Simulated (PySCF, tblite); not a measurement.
# C₆H₇F₃Si: geometry, infrared bands and NMR shifts

Aim: predict the infrared bands and NMR shifts of C₆H₇F₃Si (`CC1=C[SiH2]C(C(F)(F)F)=C1`).

The runs use tblite 0.8.0 and PySCF 2.14.0, with density-fitted response routines of our own; the level of theory stands in each step. All values are computed, except where a source is named. Atoms count from 0, in the outputs and in this text.

**1. The molecule as given**

17 atoms, charge 0, multiplicity 1; geometry from: force field or distance geometry start.

Bonds of the start (Å): C0–C1 1.48, C1–C2 1.37, C2–Si3 1.87, Si3–C4 1.85, C4–C5 1.47, C5–F6 1.36, C5–F7 1.36, C5–F8 1.36, C4–C9 1.35, C9–C1 1.45, C0–H10 1.10, C0–H11 1.10, C0–H12 1.09, C2–H13 1.08, Si3–H14 1.47, Si3–H15 1.50, C9–H16 1.09.

**2. Optimising the geometry with GFN2-xTB**

The job: settings as JSON, then the geometry in Å.

```
{"job": {"kind": "relax", "xc": "GFN2-xTB", "basis": "xTB"}, "charge": 0, "multiplicity": 1}
C     -2.679700     0.278200    -0.130700
C     -1.268400    -0.103900     0.068300
C     -0.826200    -1.219000     0.720600
Si     1.043800    -1.300500     0.737600
C      1.054300     0.298300    -0.183300
C      2.355800     0.876100    -0.546700
F      2.234400     2.049100    -1.227200
F      3.097300     0.054200    -1.329100
F      3.121200     1.143500     0.551300
C     -0.199000     0.743600    -0.428700
H     -3.375800    -0.455400     0.305600
H     -2.898500     1.246600     0.338800
H     -2.920300     0.356600    -1.188400
H     -1.436800    -1.984300     1.170000
H      1.537100    -2.448800    -0.045200
H      1.566600    -1.189700     2.139400
H     -0.412800     1.667300    -0.962400
```

Started as:

```
> OMP_NUM_THREADS=1 python probes_run.py task.json out
```

The driver reads the jobs from task.json and runs them one after another.

Standard output:

```text
step      E/eV     max force
  0    -879.00588    1.564
  1    -879.08207    0.871
  2    -879.10619    0.442
  3    -879.12085    0.393
  4    -879.13643    0.324
  5    -879.14571    0.263
  6    -879.15600    0.282
  7    -879.16218    0.279
  8    -879.16566    0.197
  9    -879.16756    0.141
 10    -879.16926    0.122
 11    -879.17099    0.109
 12    -879.17268    0.099
 13    -879.17433    0.112
 14    -879.17567    0.089
 15    -879.17664    0.064
 16    -879.17752    0.068
 17    -879.17868    0.087
 18    -879.18021    0.105
 19    -879.18170    0.103
 20    -879.18269    0.067
 21    -879.18329    0.064
 22    -879.18376    0.054
 23    -879.18420    0.048
 24    -879.18460    0.045
 25    -879.18497    0.053
 26    -879.18534    0.056
 27    -879.18565    0.036
 28    -879.18583    0.024
 29    -879.18591    0.014
 30    -879.18596    0.017
 31    -879.18599    0.014
 32    -879.18601    0.008
```

Relaxation path:

```
step  energy from step 0 (eV)  largest force (eV/Å)
   0                   0.0000                1.5640
   1                  -0.0762                0.8706
   2                  -0.1003                0.4418
   3                  -0.1150                0.3926
   4                  -0.1305                0.3238
   5                  -0.1398                0.2628
   6                  -0.1501                0.2817
   7                  -0.1563                0.2791
   8                  -0.1598                0.1974
   9                  -0.1617                0.1407
  10                  -0.1634                0.1216
  11                  -0.1651                0.1093
  12                  -0.1668                0.0995
  13                  -0.1685                0.1124
  14                  -0.1698                0.0888
  15                  -0.1708                0.0639
  16                  -0.1716                0.0683
  17                  -0.1728                0.0870
  18                  -0.1743                0.1053
  19                  -0.1758                0.1032
  20                  -0.1768                0.0667
  21                  -0.1774                0.0635
  22                  -0.1779                0.0535
  23                  -0.1783                0.0483
  24                  -0.1787                0.0449
  25                  -0.1791                0.0526
  26                  -0.1795                0.0565
  27                  -0.1798                0.0358
  28                  -0.1799                0.0235
  29                  -0.1800                0.0136
  30                  -0.1801                0.0174
  31                  -0.1801                0.0136
  32                  -0.1801                0.0081
```

Close pairs (by a distance rule), those that changed most:

```
   bond  before (Å)  after (Å)  change (Å)
 Si3–C4       1.845      1.896      +0.051
Si3–H15       1.500      1.460      -0.040
  C1–C2       1.365      1.344      -0.022
  C0–C1       1.476      1.492      +0.016
  C5–F6       1.362      1.346      -0.016
  C4–C9       1.353      1.337      -0.016
Si3–H14       1.475      1.460      -0.015
 C0–H10       1.101      1.087      -0.014
```

The end geometry stands in the next job.

**3. Vibrational analysis with GFN2-xTB**

The job: settings as JSON, then the geometry in Å.

```
{"job": {"kind": "ir", "xc": "GFN2-xTB", "basis": "xTB"}, "charge": 0, "multiplicity": 1}
C     -2.652281     0.296579    -0.138594
C     -1.246972    -0.143074     0.099186
C     -0.863364    -1.258347     0.742931
Si     1.013932    -1.394978     0.799025
C      1.080412     0.241782    -0.155181
C      2.316003     0.929662    -0.571785
F      2.118131     2.081231    -1.239552
F      3.082058     0.161391    -1.377570
F      3.106101     1.242775     0.478977
C     -0.154236     0.691962    -0.400779
H     -3.360622    -0.412615     0.281770
H     -2.820085     1.273915     0.313869
H     -2.839214     0.391221    -1.208289
H     -1.582825    -1.947027     1.153057
H      1.571338    -2.491880     0.013742
H      1.597068    -1.258794     2.130548
H     -0.372444     1.608226    -0.931266
```

Standard output:

```text
mode    cm-1     km/mol
  1      18.0      0.05
  2     106.8      0.71
  3     124.1      1.50
  4     125.2      0.86
  5     169.7      1.16
  6     219.4      0.43
  7     272.1      9.56
  8     312.3      3.04
  9     372.5     11.08
 10     386.0      8.78
 11     463.6     46.17
 12     467.7     10.86
 13     471.6      1.05
 14     492.5      1.46
 15     540.0      0.12
 16     592.3     94.08
 17     596.5     43.39
 18     633.5     53.37
 19     669.6      2.74
 20     742.9    190.12
 21     787.7     40.55
 22     817.3     62.58
 23     887.9     19.13
 24     916.1     60.76
 25     973.6     11.18
 26    1006.9    273.17
 27    1015.6     33.40
 28    1020.9     31.86
 29    1040.9    255.56
 30    1129.1      3.09
 31    1204.4    127.24
 32    1247.5    171.60
 33    1321.4     21.56
 34    1396.0     10.99
 35    1470.8      5.93
 36    1472.7     13.92
 37    1589.2     67.84
 38    1651.8     14.30
 39    2295.3    273.29
 40    2298.1    249.17
 41    3000.1     16.72
 42    3013.1     13.81
 43    3048.7     20.66
 44    3071.3     24.64
 45    3102.5     26.51
```

Which atoms move in the most intense modes:

```
cm⁻¹  km/mol                                atoms
 592    94.1  C9 17 %, C4 12 %, H14 12 %, F6 11 %
 743   190.1                   H15 44 %, H14 44 %
1007   273.2            C5 71 %, F8 11 %, F7 11 %
1041   255.6                              C5 70 %
1204   127.2          H16 35 %, C5 25 %, H13 11 %
1248   171.6           C4 38 %, C5 27 %, H16 23 %
2295   273.3                             H15 96 %
2298   249.2                             H14 97 %
```

**4. Shielding tensors: PBE0/pcSseg-1**

Settings changed since step 3:

```diff
@@ -1,2 +1,2 @@
-{"job": {"kind": "ir", "xc": "GFN2-xTB", "basis": "xTB"}, "charge": 0, "multiplicity": 1}
+{"job": {"kind": "nmr", "xc": "PBE0", "basis": "pcSseg-1"}, "charge": 0, "multiplicity": 1}
 C     -2.652281     0.296579    -0.138594
```

Level: GIAO PBE0/pcSseg-1 NMR shielding, non-relativistic, gas phase.

Standard output:

```text
coarse grid: 15744 points
cycle   1  E = -820.8790938671  dE =  1.575e+00  |g| = 9.284e-01  |ddm| = 3.970e+00
cycle   2  E = -820.7347246629  dE =  1.444e-01  |g| = 1.348e+00  |ddm| = 1.364e+00
cycle   3  E = -821.0319353695  dE = -2.972e-01  |g| = 1.221e-01  |ddm| = 8.715e-01
cycle   4  E = -821.0346025781  dE = -2.667e-03  |g| = 6.856e-02  |ddm| = 1.689e-01
cycle   5  E = -821.0357613841  dE = -1.159e-03  |g| = 1.570e-02  |ddm| = 6.550e-02
cycle   6  E = -821.0358156044  dE = -5.422e-05  |g| = 3.512e-03  |ddm| = 1.637e-02
cycle   7  E = -821.0358185447  dE = -2.940e-06  |g| = 1.318e-03  |ddm| = 5.280e-03
final grid: 151592 points
cycle   8  E = -821.1141660304  dE = -4.688e-05  |g| = 8.486e-03  |ddm| = 3.383e-02
cycle   9  E = -821.1141505644  dE =  1.547e-05  |g| = 1.188e-02  |ddm| = 1.928e-02
cycle  10  E = -821.1141831898  dE = -3.263e-05  |g| = 1.698e-03  |ddm| = 1.206e-02
cycle  11  E = -821.1141838542  dE = -6.644e-07  |g| = 4.803e-04  |ddm| = 1.891e-03
cycle  12  E = -821.1141839052  dE = -5.097e-08  |g| = 1.442e-04  |ddm| = 4.814e-04
cycle  13  E = -821.1141839086  dE = -3.405e-09  |g| = 3.448e-05  |ddm| = 1.177e-04
cycle  14  E = -821.1141839088  dE = -2.451e-10  |g| = 1.421e-05  |ddm| = 5.107e-05
converged SCF energy = -821.1141839088

GIAO shielding tensors (ppm)
atom      isotropic    diamagn.    paramagn.     s11        s22        s33       span
  0 C      161.931     244.772     -82.841    149.317    150.202    186.274     36.957
  1 C       20.678     262.939    -242.261    -99.566     24.150    137.451    237.017
  2 C       55.254     258.253    -202.999    -44.778     56.495    154.045    198.824
  3 Si     391.347     882.332    -490.984    332.382    395.001    446.659    114.277
  4 C       45.246     266.898    -221.653    -46.012     43.091    138.659    184.670
  5 C       52.392     239.955    -187.563     46.159     52.983     58.032     11.873
  6 F      264.385     474.740    -210.356    176.716    259.589    356.848    180.132
  7 F      235.686     471.932    -236.247    149.643    226.261    331.153    181.510
  8 F      235.658     471.937    -236.278    149.610    226.193    331.172    181.562
  9 C       29.572     253.827    -224.254    -77.878     33.191    133.404    211.282
 10 H       29.412      28.406       1.006     25.151     28.751     34.333      9.182
 11 H       29.448      28.254       1.194     25.746     27.703     34.894      9.148
 12 H       29.448      28.255       1.192     25.742     27.708     34.892      9.150
 13 H       25.654      32.425      -6.771     24.560     24.730     27.673      3.113
 14 H       26.935      29.111      -2.176     23.359     25.383     32.063      8.705
 15 H       26.931      29.106      -2.175     23.358     25.377     32.056      8.698
 16 H       24.412      34.479     -10.068     20.864     22.725     29.645      8.781
```

It took 69 s on 1 thread of Arm Neoverse N1, shared host; peak memory 0.94 GiB.

The references, computed at this level on geometries of the same kind, shield at (ppm): ¹H TMS 31.72, ¹³C TMS 186.9, ²⁹Si TMS 349.2, ¹⁹F CFCl3 170.9. Their shielding less the atom's gives the shift. The references are single molecules in the gas phase, so shifts against H2O, NH3, PH3, H3PO4 or CFCl3 are not on the usual liquid scales and can be off by tens of ppm. Atoms listed in one row are averaged.

```
        atoms                                                environment  σ (ppm)  δ (ppm)  δ scaled to CDCl3
           C1                            fully substituted alkene carbon     20.7    166.2              160.3
           C9                                                  alkene CH     29.6    157.4              151.7
           C4                            fully substituted alkene carbon     45.2    141.7              136.4
           C5                                                 CF3 carbon     52.4    134.5              129.4
           C2                                                  alkene CH     55.3    131.7              126.6
           C0                                      allylic methyl carbon    161.9     25.0               22.5
          H16                                   hydrogen on an alkene CH    24.41     7.31               6.99
          H13                                   hydrogen on an alkene CH    25.65     6.06               5.82
     H14, H15  hydrogen on a silicon bonded to 2 C, in a 5-membered ring    26.93     4.78                  –
H10, H11, H12                       hydrogen on an allylic methyl carbon    29.44     2.28               2.26
          Si3           silicon bonded to 2 C, 2 H, in a 5-membered ring    391.3    -42.2                  –
   F6, F7, F8                                    fluorine of a CF3 group    245.2    -74.3                  –
```

The scaled column applies a straight-line fit of computed shieldings to shifts measured in CDCl3, and one for carbons that bear F (root-mean-square error 0.16 ppm for H, 1.9 ppm for C).

Charges from the same density, by scheme (e):

```
     atoms  Mulliken    IAO  Hirshfeld  ESP fit
        C0     -0.11  -0.43      -0.11    -0.59
        C1     -0.33   0.04       0.02     0.33
        C2     -0.32  -0.45      -0.15    -0.55
       Si3      0.79   0.76       0.34     0.55
        C4     -0.60  -0.33      -0.13    -0.39
        C5      0.93   0.80       0.25     0.64
F6, F7, F8     -0.28  -0.29      -0.10    -0.21
        C9      0.03  -0.11      -0.03    -0.08
```

Mayer bond orders: C0–C1 1.06, C1–C2 1.85, C2–Si3 0.91, Si3–C4 0.79, C4–C5 1.03, C5–F6 1.00, C5–F7 0.98, C5–F8 0.98, C4–C9 1.79, C9–C1 1.03.

Ring of atoms C1, C2, Si3, C4, C9: NICS(0) 0.9, NICS(1) -2.1, NICS(1)zz 1.5 ppm (means of both faces).

**5. Results**

| quantity | value |
| --- | --- |
| strongest single infrared mode (GFN2-xTB) | 2295 cm⁻¹, 273 km/mol |
| zero-point energy (GFN2-xTB) | 69.4 kcal/mol |
| ¹³C shifts against TMS (PBE0/pcSseg-1) | 166.2, 157.4, 141.7, 134.5, 131.7, 25.0 ppm |
| ¹H shifts against TMS (PBE0/pcSseg-1, means over atoms taken as alike) | 7.31, 6.06, 4.78, 2.28 ppm |
| ²⁹Si shifts against TMS (PBE0/pcSseg-1) | -42.2 ppm |
| ¹⁹F shifts against CFCl3 (PBE0/pcSseg-1, means over atoms taken as alike) | -74.3 ppm |

In words: Over 32 steps the energy fell by 0.180 eV; of the close pairs, Si3–C4 changed most, 1.845 to 1.896 Å. No mode is imaginary among the 45: a minimum at this level. Unscaled tight-binding wavenumbers are off by several per cent, some by more. Its intensities can rank the bands wrongly. At PBE0/pcSseg-1: Shielding is most anisotropic at C1 (span 237 ppm, paramagnetic term -242 ppm).
